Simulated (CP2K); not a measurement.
# Two attempts at CH5BTe (SMILES BC[TeH])

Aim: a single-point energy of CH5BTe at PM3.

Program for the calculation: CP2K 2026.2.

2 further runs of the same task are left out: 2 set aside as unsound or not needed.

## (1) Starting point

CH5BTe has 8 atoms, charge 0, and is taken as a singlet. SMILES: `BC[TeH]`. The shape comes from GFN2-xTB, which is rough for such elements, and wasn't checked as a minimum. This is one conformer, not always the lowest.

Bond lengths: B1–C2 1.554 Å, C2–Te3 2.169 Å, B1–H4 1.169 Å, B1–H5 1.171 Å, C2–H6 1.089 Å, C2–H7 1.088 Å, Te3–H8 1.653 Å. Angles: B1–C2–Te3 114.6°, B1–C2–H6 109.6°, B1–C2–H7 110.3°, Te3–C2–H6 108.2°, Te3–C2–H7 108.1°, C2–B1–H4 122.2°, C2–B1–H5 118.5°, C2–Te3–H8 92.1°, H6–C2–H7 105.6°, H4–B1–H5 119.2°.

## (2) First attempt

Contents of molecule.xyz:

```xyz
8

B     -0.482580     0.769140    -1.013600
C      0.293720     0.108040     0.159460
Te    -0.596970    -1.718940     0.917510
H     -1.443620     0.288170    -1.474380
H     -0.082960     1.779790    -1.450040
H      1.311100    -0.115960    -0.156210
H      0.391380     0.806740     0.988200
H      0.609930    -1.916990     2.029050
```

Contents of run.inp:

```
&GLOBAL
  PROJECT run
  RUN_TYPE ENERGY
  PRINT_LEVEL MEDIUM
&END GLOBAL

&FORCE_EVAL
  METHOD Quickstep
  &DFT
    # Quickstep
    &QS
      METHOD PM3
      EPS_DEFAULT 1.0E-10
      &SE
        &COULOMB
          CUTOFF [angstrom] 50
          RC_RANGE [angstrom] 0
        &END COULOMB
        &EXCHANGE
          CUTOFF [angstrom] 50
          RC_RANGE [angstrom] 0
        &END EXCHANGE
      &END SE
    &END QS
    &POISSON
      PERIODIC NONE
      POISSON_SOLVER ANALYTIC
    &END POISSON
    &SCF
      SCF_GUESS ATOMIC
      EPS_SCF 1.0E-06
      MAX_SCF 3
      ADDED_MOS 4
      &DIAGONALIZATION
        ALGORITHM STANDARD
      &END DIAGONALIZATION
      &MIXING
        METHOD DIRECT_P_MIXING
        ALPHA 0.4
      &END MIXING
    &END SCF
    &PRINT
      &MOMENTS
        PERIODIC F
        REFERENCE COM
        MAX_MOMENT 1
      &END MOMENTS
      &MO ON
        ENERGIES T
        OCCUPATION_NUMBERS T
        NDIGITS 6
        &EACH
          QS_SCF 0
        &END EACH
        ADD_LAST NUMERIC
      &END MO
      &HIRSHFELD OFF
      &END HIRSHFELD
    &END PRINT
  &END DFT
  # atoms, cell and kinds
  &SUBSYS
    &CELL
      ABC 18.8 19.7 19.5
      PERIODIC NONE
    &END CELL
    &TOPOLOGY
      COORD_FILE_NAME molecule.xyz
      COORD_FILE_FORMAT XYZ
      &CENTER_COORDINATES
      &END CENTER_COORDINATES
    &END TOPOLOGY
  &END SUBSYS
&END FORCE_EVAL
```

Run with:

```console
OMP_NUM_THREADS=1 cp2k.psmp -i run.inp > run.out 2>&1
```

Log:

```text
CP2K| version string:                                       CP2K version 2026.2
 CP2K| Input file name                                                   run.inp

 GLOBAL| Basis set file name                                           BASIS_SET
 GLOBAL| Potential file name                                           POTENTIAL
 GLOBAL| Coordinate file name                                       molecule.xyz
 GLOBAL| Method name                                                        CP2K
 GLOBAL| Project name                                                        run
 GLOBAL| Run type                                                         ENERGY
 GLOBAL| FFT library                                                       FFTW3
 GLOBAL| Diagonalization library                                       ScaLAPACK
 GLOBAL| Global print level                                               MEDIUM
 GLOBAL| Total number of message passing processes                             1
 GLOBAL| Number of threads for this process                                    1
 GLOBAL| CPU model name                                                  UNKNOWN

[... 153 lines left out ...]
  Step     Update method      Time    Convergence         Total energy    Change
[... 12 lines left out ...]
  Total energy [eV]:                                         -378.67339017351395

  Atomic reference energy [eV]:                               423.43084180353014
  Heat of formation [kcal/mol]:                              1032.13143592347569

 *******************************************************************************
 *   ___                                                                       *
 *  /   \                                                                      *
 * [ABORT]                                                                     *
 *  \___/     SCF run NOT converged. To continue the calculation regardless,   *
 *    |             please set the keyword IGNORE_CONVERGENCE_FAILURE.         *
 *  O/|                                                                        *
 * /| |                                                                        *
 * / \                                                            qs_scf.F:702 *
 *******************************************************************************

 ===== Routine Calling Stack =====

            3 scf_env_do_scf
            2 qs_energies
            1 CP2K

Program received signal SIGABRT: Process abort signal.

Backtrace for this error:
#0  0x45cbb114f957 in ???
#1  0x45cbd1a04cac in __pthread_kill_implementation
#2  0x45cbd19abfb7 in raise
#3  0x45cbd1995d37 in abort
#4  0x45cbb1822d83 in ???
#5  0x45cbb1824297 in ???
#6  0x45cbb26f99ab in ???
#7  0x45cbb2703c7b in ???
#8  0x45cbb257555b in ???
#9  0x45cbb11fa0cf in ???
#10  0x45cbb1ad745f in ???
#11  0x45cbb1ad9d0b in ???
#12  0x45cbb11f0db3 in ???
#13  0x45cbb11eef13 in ???
#14  0x45cbd1996573 in __libc_start_call_main
#15  0x45cbd1996657 in __libc_start_main_impl
#16  0x45cbb11ef06f in ???
#17  0xffffffffffffffff in ???
```

Wall time 0.22 s (1 thread of Arm Neoverse V1, shared host).

## (3) Reading the log

The run stopped without converging.

The log says `\___/     SCF run NOT converged. To continue the calculation regardless,`. What is wrong: few scf steps. Among its listed settings the sound run differs in this, and the input shows the rest: iteration cap 100 in place of 3.

## (4) Try two

molecule.xyz is that of step 2.

Contents of mol.inp:

```
&GLOBAL
    PROJECT_NAME mol
    RUN_TYPE ENERGY
    PRINT_LEVEL MEDIUM
&END GLOBAL
&FORCE_EVAL
    METHOD QUICKSTEP
    &DFT
        CHARGE 0
        MULTIPLICITY 1
        &QS
            METHOD PM3
            EPS_DEFAULT 1.0E-10
            &SE
                &COULOMB
                    CUTOFF [angstrom] 50
                    RC_RANGE [angstrom] 0
                &END COULOMB
                &EXCHANGE
                    CUTOFF [angstrom] 50
                    RC_RANGE [angstrom] 0
                &END EXCHANGE
            &END SE
        &END QS
        &POISSON
            PERIODIC NONE
            POISSON_SOLVER ANALYTIC
        &END POISSON
        &SCF
            SCF_GUESS ATOMIC
            EPS_SCF 1.0E-06
            MAX_SCF 100
            ADDED_MOS 4
            &DIAGONALIZATION
                ALGORITHM STANDARD
            &END DIAGONALIZATION
            &MIXING
                METHOD DIRECT_P_MIXING
                ALPHA 0.4
            &END MIXING
        &END SCF
        &PRINT
            &MOMENTS
                PERIODIC F
                REFERENCE COM
                MAX_MOMENT 1
            &END MOMENTS
            &MO ON
                ENERGIES T
                OCCUPATION_NUMBERS T
                NDIGITS 6
                &EACH
                    QS_SCF 0
                &END EACH
                ADD_LAST NUMERIC
            &END MO
            &HIRSHFELD OFF
            &END HIRSHFELD
        &END PRINT
    &END DFT
    &SUBSYS
        &CELL
            ABC [angstrom] 18.8 19.7 19.5
            PERIODIC NONE
        &END CELL
        &TOPOLOGY
            COORD_FILE_NAME molecule.xyz
            COORD_FILE_FORMAT XYZ
            &CENTER_COORDINATES
            &END CENTER_COORDINATES
        &END TOPOLOGY
    &END SUBSYS
&END FORCE_EVAL
```

Run with:

```console
OMP_NUM_THREADS=1 cp2k.psmp -i mol.inp > mol.out 2>&1
```

Log:

```text
CP2K| version string:                                       CP2K version 2026.2
[...]
 GLOBAL| Method name                                                        CP2K
[...]
 GLOBAL| Run type                                                         ENERGY
[...]
                             - Atoms:                                          8
[...]
                             - Spherical basis functions:                     17
[...]
 Number of electrons:                                                         18
[...]
     1 P_Mix/Diag. 0.40E+00    0.0     0.78864355       -11.9426320385 -1.19E+01
[...]
    17 DIIS/Diag.  0.29E-06    0.0     0.00000051       -15.5112476031 -1.70E-11
  *** SCF run converged in    17 steps ***
  Core-core repulsion energy [eV]:                            731.83782089870090
  Core Hamiltonian energy [eV]:                              -631.78980360376579
  Two-electron integral energy [eV]:                        -1044.26105983173056
  Electronic energy [eV]:                                   -1153.92033351963119
  Total energy [eV]:                                         -422.08251262093012
  Atomic reference energy [eV]:                               423.43084180353014
  Heat of formation [kcal/mol]:                                31.09321207200244
[...]
 SE_DIPOLE| Moment [Debye]          0.14427572      -0.15942157       0.24806699
 SE_DIPOLE| Derivative [a.u.]       0.00000000       0.00000000       0.00000000
 ENERGY| Total FORCE_EVAL ( QS ) energy [hartree]            -15.511247603059108
[...]
```

Wall time 0.26 s (1 thread of Arm Neoverse V1, shared host).

## (5) Results

Level: PM3.

```
         quantity          value
     total energy   -15.51125 Eh
    dipole moment         0.33 D
      HOMO energy       -8.56 eV
      LUMO energy       -0.87 eV
    HOMO–LUMO gap        7.69 eV
heat of formation  31.1 kcal/mol
```
